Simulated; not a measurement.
**GaGeC (doublet): relaxing a cheap start**

Method: UKS PBE0/def2-TZVP; program: unnamed code, Gaussian basis.

## Step 1: The starting structure

3 atoms, charge 0, spin multiplicity 2.

Atoms are counted from 1 here; the program's logs count them from 0.

Bond lengths: Ga1–C2 1.974 Å, C2–Ge3 1.764 Å. Angles: Ga1–C2–Ge3 180.0°.

The start was built by rule and, where that kept it together, relaxed with GFN2-xTB. Sticks and bond lists go by distance. No spin-orbit coupling is included. 

## Step 2: Relaxation

Input file in.yaml:

```yaml
crystal:
  periodic: [false, false, false]
  atoms:
    - {symbol: Ga, position_ang: [0.000000, 0.000000, -1.903798]}
    - {symbol: C, position_ang: [0.000000, 0.000000, 0.069754]}
    - {symbol: Ge, position_ang: [0.000000, 0.000000, 1.834044]}
basis:
  gaussian: {orbitals: def2-TZVP}
magnetization: {spin_polarized: true, initial_magnetization: 1}
hamiltonian: {xc: pbe0}
relax: {f_tol: 0.004, max_steps: 80}
```

Launch:

```console
$ dft run in.yaml --threads 1 --pin off --events-out ev --progress --plain --max-ram 2176MiB
```

Q: Estimate wall time and peak memory on 1 thread of Intel Xeon Platinum 8375C at 2.90GHz, shared host.

About 2.8 min, with a peak of 0.45 GiB.
